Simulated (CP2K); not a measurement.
# CH5BO2 (SMILES COBO): AM1, part 2 of 2

CP2K 2026.2. The steps go on from the part before.

## (3) The distorted shape

The input, molecule.xyz:

```xyz
9

C      0.405793     0.726058    -0.981753
O      0.010493     0.378958     0.326647
B     -0.010907    -0.909942     0.747247
O     -0.400607    -1.194342     2.014147
H      0.692093    -0.155642    -1.561953
H      1.255393     1.410558    -0.930553
H     -0.544800     1.307500    -1.561700
H      0.307893    -1.814242     0.028047
H     -0.634907    -0.402142     2.507847
```

The input, run.inp:

```
&FORCE_EVAL
   METHOD QS
   &DFT
      CHARGE 0
      MULTIPLICITY 1
      &QS
         METHOD AM1
         EPS_DEFAULT 1.0E-10
         &SE
            &COULOMB
               CUTOFF [angstrom] 50
               RC_RANGE [angstrom] 0
            &END COULOMB
            &EXCHANGE
               CUTOFF [angstrom] 50
               RC_RANGE [angstrom] 0
            &END EXCHANGE
         &END SE
      &END QS
      &POISSON
         PERIODIC NONE
         POISSON_SOLVER ANALYTIC
      &END POISSON
      # SCF settings
      &SCF
         SCF_GUESS ATOMIC
         EPS_SCF 1.0E-07
         MAX_SCF 40
         &OT ON
            MINIMIZER DIIS
            PRECONDITIONER FULL_ALL
         &END OT
         &OUTER_SCF
            EPS_SCF 1.0E-07
            MAX_SCF 10
         &END OUTER_SCF
      &END SCF
      # extra output
      &PRINT
         &MOMENTS
            PERIODIC F
            REFERENCE COM
            MAX_MOMENT 1
         &END MOMENTS
         &MO_CUBES
            NLUMO 5
            NHOMO -1
            WRITE_CUBE F
         &END MO_CUBES
         &HIRSHFELD OFF
         &END HIRSHFELD
      &END PRINT
   &END DFT
   # atoms, cell and kinds
   &SUBSYS
      # vacuum box
      &CELL
         ABC [angstrom] 11.9 13.2 14.1
         PERIODIC NONE
      &END CELL
      &TOPOLOGY
         COORD_FILE_NAME molecule.xyz
         COORD_FILE_FORMAT XYZ
         &CENTER_COORDINATES
         &END CENTER_COORDINATES
      &END TOPOLOGY
   &END SUBSYS
&END FORCE_EVAL

&GLOBAL
   PROJECT_NAME run
   RUN_TYPE ENERGY
   PRINT_LEVEL MEDIUM
&END GLOBAL
```

Run with:

```console
$ OMP_NUM_THREADS=1 cp2k.psmp -i run.inp > run.out 2>&1
```

The log of the run:

```text
CP2K| version string:                                       CP2K version 2026.2
 CP2K| Input file name                                                   run.inp

 GLOBAL| Basis set file name                                           BASIS_SET
 GLOBAL| Potential file name                                           POTENTIAL
 GLOBAL| Coordinate file name                                       molecule.xyz
 GLOBAL| Method name                                                        CP2K
 GLOBAL| Project name                                                        run
 GLOBAL| Run type                                                         ENERGY
 GLOBAL| FFT library                                                       FFTW3
 GLOBAL| Diagonalization library                                       ScaLAPACK
 GLOBAL| Global print level                                               MEDIUM
 GLOBAL| Total number of message passing processes                             1
 GLOBAL| Number of threads for this process                                    1
 GLOBAL| CPU model name                     Intel(R) Xeon(R) Processor @ 2.70GHz

 CELL| Volume [angstrom^3]:                                          2214.828000
 CELL| Vector a [angstrom]:      11.900     0.000     0.000   |a| =    11.900000
 CELL| Vector b [angstrom]:       0.000    13.200     0.000   |b| =    13.200000
 CELL| Vector c [angstrom]:       0.000     0.000    14.100   |c| =    14.100000
 CELL| Angle (b,c), alpha [degree]:                                    90.000000
 CELL| Angle (a,c), beta  [degree]:                                    90.000000
 CELL| Angle (a,b), gamma [degree]:                                    90.000000
 CELL| Numerically orthorhombic:                                             YES
 CELL| Periodicity                                                          NONE

 GENERATE|  Preliminary Number of Bonds generated:                             0
 GENERATE|  Achieved consistency in connectivity generation.

                                   2008 - 2015

 SEMIEMPIRICAL|                             Coulomb Integral cutoff/taper values
 SEMIEMPIRICAL| Cutoff [a.u.]                                             94.486
 SEMIEMPIRICAL| Taper  [a.u.]                                             94.486
 SEMIEMPIRICAL| Range  [a.u.]                                              0.000

 SEMIEMPIRICAL|                            Exchange Integral cutoff/taper values
 SEMIEMPIRICAL| Cutoff [a.u.]                                             94.486
 SEMIEMPIRICAL| Taper  [a.u.]                                             94.486
 SEMIEMPIRICAL| Range  [a.u.]                                              0.000

 ATOMIC KIND INFORMATION

  1. Atomic kind: C                                     Number of atoms:       1

     Orbital Basis Set                                             Carbon_STO-6G

       Number of orbital shell sets:                                           2
       Number of orbital shells:                                               2
       Number of primitive Cartesian functions:                               12
       Number of Cartesian basis functions:                                    4
       Number of spherical basis functions:                                    4
       Norm type:                                                              2

     AE Potential information for                                         Carbon
       Gaussian exponent of the core charge distribution:               3.373250
       Electronic configuration (s p d ...):                       2   2   0   0

  2. Atomic kind: O                                     Number of atoms:       2

     Orbital Basis Set                                             Oxygen_STO-6G

       Number of orbital shell sets:                                           2
       Number of orbital shells:                                               2
       Number of primitive Cartesian functions:                               12
       Number of Cartesian basis functions:                                    4
       Number of spherical basis functions:                                    4
       Norm type:                                                              2

     AE Potential information for                                         Oxygen
       Gaussian exponent of the core charge distribution:               3.753049
       Electronic configuration (s p d ...):                       2   4   0   0

  3. Atomic kind: B                                     Number of atoms:       1

     Orbital Basis Set                                              Boron_STO-6G

       Number of orbital shell sets:                                           2
       Number of orbital shells:                                               2
       Number of primitive Cartesian functions:                               12
       Number of Cartesian basis functions:                                    4
       Number of spherical basis functions:                                    4
       Norm type:                                                              2

     AE Potential information for                                          Boron
       Gaussian exponent of the core charge distribution:               2.974420
       Electronic configuration (s p d ...):                       2   1   0   0

  4. Atomic kind: H                                     Number of atoms:       5

     Orbital Basis Set                                           Hydrogen_STO-6G

       Number of orbital shell sets:                                           1
       Number of orbital shells:                                               1
       Number of primitive Cartesian functions:                                6
       Number of Cartesian basis functions:                                    1
       Number of spherical basis functions:                                    1
       Norm type:                                                              2

     AE Potential information for                                       Hydrogen
       Gaussian exponent of the core charge distribution:              12.500000
       Electronic configuration (s p d ...):                       1   0   0   0

 MOLECULE KIND INFORMATION

 All atoms are their own molecule, skipping detailed information

 TOTAL NUMBERS AND MAXIMUM NUMBERS

  Total number of            - Atomic kinds:                                   4
                             - Atoms:                                          9
                             - Shell sets:                                    13
                             - Shells:                                        13
                             - Primitive Cartesian functions:                 78
                             - Cartesian basis functions:                     21
                             - Spherical basis functions:                     21

  Maximum angular momentum of the orbital basis functions:                     1

 MODULE QUICKSTEP: ATOMIC COORDINATES IN ANGSTROM

   Atom Kind Element         X             Y             Z       Z(eff)     Mass
      1    1 C     6      6.045550      7.527900      5.595300   4.0000  12.0107
      2    2 O     8      5.650250      7.180800      6.903700   6.0000  15.9994
      3    3 B     5      5.628850      5.891900      7.324300   3.0000  10.8110
      4    2 O     8      5.239150      5.607500      8.591200   6.0000  15.9994
      5    4 H     1      6.331850      6.646200      5.015100   1.0000   1.0079
      6    4 H     1      6.895150      8.212400      5.646500   1.0000   1.0079
      7    4 H     1      5.094957      8.109342      5.015353   1.0000   1.0079
      8    4 H     1      5.947650      4.987600      6.605100   1.0000   1.0079
      9    4 H     1      5.004850      6.399700      9.084900   1.0000   1.0079

 SCF PARAMETERS         Density guess:                                    ATOMIC
                        --------------------------------------------------------
                        max_scf:                                              40
                        max_scf_history:                                       0
                        max_diis:                                              4
                        --------------------------------------------------------
                        eps_scf:                                        1.00E-07
                        eps_scf_history:                                0.00E+00
                        eps_diis:                                       0.00E+00
                        eps_eigval:                                     1.00E-05
                        --------------------------------------------------------
                        level_shift [a.u.]:                             0.000000
                        --------------------------------------------------------
                        Outer loop SCF in use
                        No variables optimised in outer loop
                        eps_scf                                         1.00E-07
                        max_scf                                               10
                        No outer loop optimization
                        step_size                                       5.00E-01

 PW_GRID| Information for grid number                                          1
 PW_GRID| Cutoff [a.u.]                                                      1.0
 PW_GRID| spherical cutoff:                                                   NO
 PW_GRID|   Bounds   1             -6       5                Points:          12
 PW_GRID|   Bounds   2             -6       5                Points:          12
 PW_GRID|   Bounds   3             -6       5                Points:          12
 PW_GRID| Volume element (a.u.^3)   8.650         Volume (a.u.^3)     14946.4004
 PW_GRID| Grid span                                                    FULLSPACE

 POISSON| Solver                                                        ANALYTIC
 POISSON| Periodicity                                                       NONE

 Extrapolation method: initial_guess

 Number of electrons:                                                         24
 Number of occupied orbitals:                                                 12
 Number of molecular orbitals:                                                12

 Number of orbital functions:                                                 21
 Number of independent orbital functions:                                     21

 SCF WAVEFUNCTION OPTIMIZATION

  ----------------------------------- OT ---------------------------------------
  Minimizer      : DIIS                : direct inversion
                                         in the iterative subspace
                                         using   7 DIIS vectors
                                         safer DIIS on
  Preconditioner : FULL_ALL            : diagonalization, state selective
  Precond_solver : DEFAULT
  stepsize       :    0.15000000                  energy_gap     :    0.08000000
  eps_taylor     :   0.10000E-15                  max_taylor     :             4
  ----------------------------------- OT ---------------------------------------

  Step     Update method      Time    Convergence         Total energy    Change
  ------------------------------------------------------------------------------
     1 OT DIIS     0.15E+00    0.0     0.33358523       -27.9949072586 -2.80E+01
     2 OT DIIS     0.15E+00    0.0     0.24313314       -31.2594419580 -3.26E+00
     3 OT DIIS     0.15E+00    0.0     0.20136930       -32.2061258186 -9.47E-01
     4 OT DIIS     0.15E+00    0.0     0.16438276       -32.7846505195 -5.79E-01
     5 OT DIIS     0.15E+00    0.0     0.18647704       -33.0127912705 -2.28E-01
     6 OT DIIS     0.15E+00    0.0     0.10579707       -33.2249856174 -2.12E-01
[... 32 lines of this table left out ...]
    39 OT DIIS     0.15E+00    0.0     0.00024892       -33.4358853808 -2.15E-06
    40 OT DIIS     0.15E+00    0.0     0.00024067       -33.4358864925 -1.11E-06

  Leaving inner SCF loop after reaching    40 steps.

  Core-core repulsion energy [eV]:                           1502.42577401205745
  Core Hamiltonian energy [eV]:                             -1470.65738305834657
  Two-electron integral energy [eV]:                        -1883.21026576836562
  Electronic energy [eV]:                                   -2412.26251594252926

  Total energy [eV]:                                         -909.83674193047204

  Atomic reference energy [eV]:                               903.47146052528865
  Heat of formation [kcal/mol]:                              -146.78688793762637

  outer SCF iter =    1 RMS gradient =   0.24E-03 energy =        -33.4358864925

  ----------------------------------- OT ---------------------------------------
  Minimizer      : DIIS                : direct inversion
                                         in the iterative subspace
                                         using   7 DIIS vectors
                                         safer DIIS on
  Preconditioner : FULL_ALL            : diagonalization, state selective
  Precond_solver : DEFAULT
  stepsize       :    0.15000000                  energy_gap     :    0.08000000
  eps_taylor     :   0.10000E-15                  max_taylor     :             4
  ----------------------------------- OT ---------------------------------------

  Step     Update method      Time    Convergence         Total energy    Change
  ------------------------------------------------------------------------------
     1 OT DIIS     0.15E+00    0.0     0.00069955       -33.4358877433 -1.25E-06
     2 OT DIIS     0.15E+00    0.0     0.00041818       -33.4359024881 -1.47E-05
     3 OT DIIS     0.15E+00    0.0     0.00006930       -33.4359108990 -8.41E-06
     4 OT DIIS     0.15E+00    0.0     0.00001367       -33.4359111560 -2.57E-07
     5 OT DIIS     0.15E+00    0.0     0.00000258       -33.4359111662 -1.01E-08
     6 OT DIIS     0.15E+00    0.0     0.00000067       -33.4359111665 -3.40E-10
     7 OT DIIS     0.15E+00    0.0     0.00000029       -33.4359111665 -2.29E-11
     8 OT DIIS     0.15E+00    0.0     0.00000006       -33.4359111665 -4.80E-12

  *** SCF run converged in     8 steps ***

  Core-core repulsion energy [eV]:                           1502.42577401205745
  Core Hamiltonian energy [eV]:                             -1470.84859708799604
  Two-electron integral energy [eV]:                        -1882.82918053993581
  Electronic energy [eV]:                                   -2412.26318735796394

  Total energy [eV]:                                         -909.83741334590661

  Atomic reference energy [eV]:                               903.47146052528865
  Heat of formation [kcal/mol]:                              -146.80237114659693

  outer SCF iter =    2 RMS gradient =   0.61E-07 energy =        -33.4359111665
  outer SCF loop converged in   2 iterations or   48 steps

 POPULATION ANALYSIS

  # Atom   Element   Kind        Atomic population                    Net charge
       1      C         1                 4.032288                     -0.032288
       2      O         2                 6.324419                     -0.324419
       4      O         2                 6.297260                     -0.297260
       3      B         3                 2.825146                      0.174854
       5      H         4                 0.936965                      0.063035
       6      H         4                 0.919637                      0.080363
       7      H         4                 0.919354                      0.080646
       8      H         4                 0.967509                      0.032491
       9      H         4                 0.777421                      0.222579
 # Total charge                          24.000000                     -0.000000

 SE_DIPOLE| Dipole type                                             non-periodic
 SE_DIPOLE| Moment [a.u.]          -0.13546504      -0.39053112       0.53183758
 SE_DIPOLE| Moment [Debye]         -0.34431774      -0.99263101       1.35179618
 SE_DIPOLE| Derivative [a.u.]       0.00000000       0.00000000       0.00000000

 *** WARNING in qs_scf_post_se.F:140 :: Printing of MO cube files not ***
 *** implemented for Semi-Empirical method.                           ***

 ENERGY| Total FORCE_EVAL ( QS ) energy [hartree]            -33.435911166520512

 MEMORY| Estimated peak process memory [MiB]                                 187

 -------------------------------------------------------------------------------
 ----                             MULTIGRID INFO                            ----
 -------------------------------------------------------------------------------
 total grid count     :          1806              cutoff [a.u.]            1.00

 -------------------------------------------------------------------------------
 -                                                                             -
 -                                T I M I N G                                  -
 -                                                                             -
 -------------------------------------------------------------------------------
 SUBROUTINE                       CALLS  ASD         SELF TIME        TOTAL TIME
                                MAXIMUM       AVERAGE  MAXIMUM  AVERAGE  MAXIMUM
 CP2K                                 1  1.0    0.006    0.006    0.578    0.578
 qs_energies                          1  2.0    0.000    0.000    0.563    0.563
 scf_env_do_scf                       1  3.0    0.000    0.000    0.558    0.558
 scf_env_do_scf_inner_loop           48  4.0    0.006    0.006    0.542    0.542
 qs_scf_new_mos                      48  5.0    0.001    0.001    0.483    0.483
 qs_scf_loop_do_ot                   48  6.0    0.001    0.001    0.482    0.482
 ot_scf_mini                         48  7.0    0.001    0.001    0.459    0.459
 dbcsr_multiply_generic            1043 10.3    0.025    0.025    0.404    0.404
 ot_mini                             48  8.0    0.000    0.000    0.294    0.294
 qs_ot_get_derivative                48  9.0    0.000    0.000    0.231    0.231
 make_m2s                          2086 11.3    0.014    0.014    0.199    0.199
 qs_ot_get_derivative_diag           39 10.0    0.001    0.001    0.150    0.150
 qs_ot_get_p                         50  7.9    0.000    0.000    0.126    0.126
 make_images                       2086 12.3    0.025    0.025    0.125    0.125
 multiply_cannon                   1043 11.3    0.042    0.042    0.087    0.087
 -------------------------------------------------------------------------------

 -------------------------------------------------------------------------------
```

Wall time 1.9 s (1 thread of Intel Xeon at 2.70GHz, shared host); peak memory 0.19 GiB.

## (4) What came out

What follows sums up all 2 parts.

At AM1:

| quantity | value |
| --- | --- |
| first shape: total energy | -33.44457 Eh |
| first shape: dipole moment | 1.70 D |
| first shape: heat of formation | -152.2 kcal/mol |
| distorted shape: total energy | -33.43591 Eh |
| distorted shape: dipole moment | 1.71 D |
| distorted shape: heat of formation | -146.8 kcal/mol |
| energy change with the C1–H7 bond stretched from 1.092 to 1.256 Å | 0.236 eV |

In words: With the C1–H7 bond stretched from 1.092 to 1.256 Å the energy rises by 0.24 eV (22.7 kJ/mol). The first shape isn't relaxed at this level, so the change isn't measured from a minimum.
